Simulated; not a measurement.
# LiFeP (P4/nmm): which magnetic order lies lowest

Program: an electronic-structure code. Level of theory: DFT PBE, scalar-relativistic, plane waves, PAW. These are calculated values, not measurements.

**1. The structure to begin with**

The structure is tetragonal, space group P4/nmm (No. 129). Conventional cell: a = 3.688 Å, b = 3.688 Å, c = 5.865 Å, α = 90.00°, β = 90.00°, γ = 90.00°. Li (site symmetry 4mm) is surrounded by 5 P at 2.62 to 2.73 Å and 4 Fe at 2.74 Å. Around Fe (site symmetry -4m2) lie 4 P at 2.21 Å. P (site symmetry 4mm) is surrounded by 4 Fe at 2.21 Å and 5 Li at 2.62 to 2.73 Å.

As a file:

```cif
data_structure
_symmetry_space_group_name_H-M 'P4/nmm:1'
_symmetry_Int_Tables_number 129
_cell_length_a 3.6882
_cell_length_b 3.6882
_cell_length_c 5.8649
_cell_angle_alpha 90.000
_cell_angle_beta 90.000
_cell_angle_gamma 90.000
_cell_volume 79.78
loop_
_atom_site_label
_atom_site_type_symbol
_atom_site_symmetry_multiplicity
_atom_site_Wyckoff_symbol
_atom_site_fract_x
_atom_site_fract_y
_atom_site_fract_z
_atom_site_occupancy
Li1 Li 2 c 0.00000 0.50000 0.65382 1
Fe1 Fe 2 a 0.00000 0.00000 0.00000 1
P1 P 2 c 0.50000 0.00000 0.79233 1
```

An earlier run at PBE left this cell at 13.297 Å³/atom and 0.00 GPa (12×12×8 mesh).

**2. Antiferromagnetic, in the primitive chemical cell**

Input file input.yaml:

```yaml
crystal:
  lattice:
    - [3.6882391769, 0.0, 0.0]
    - [0.0, 3.6882391769, 0.0]
    - [0.0, 0.0, 5.8648686762]
  atoms:
    - { symbol: Li, position: [0.0, 0.5, 0.6538169869] }
    - { symbol: Li, position: [0.5, 0.0, 0.3461830131] }
    - { symbol: Fe, position: [0.0, 0.0, 0.0], spin: 2.5 }
    - { symbol: Fe, position: [0.5, 0.5, 0.0], spin: -2.5 }
    - { symbol: P, position: [0.5, 0.0, 0.7923282757] }
    - { symbol: P, position: [0.0, 0.5, 0.2076717243] }
basis:
  ecutwfc: 420
  ecutrho_ratio: 4
kpoints:
  mp_grid: { grid: [12, 12, 8] }
hamiltonian:
  xc: pbe
scf:
  occupations: { method: gaussian, width: 0.05 }
  lower_state_search: "off"
output:
  forces: true
  stress: true
  eigenvalues: true
  populations: true
magnetization:
  spin_polarized: true
```

Run with:

```
$ dft run input.yaml --threads 4 --pin off --max-ram 10240MiB --backend cpu --events-out ev --progress --plain --runs-dir out
```

**Question.** How long does this run take on 4 threads of Arm Neoverse V2, shared host, and how much memory does it need?

About 46 s, with a peak of 0.78 GiB.
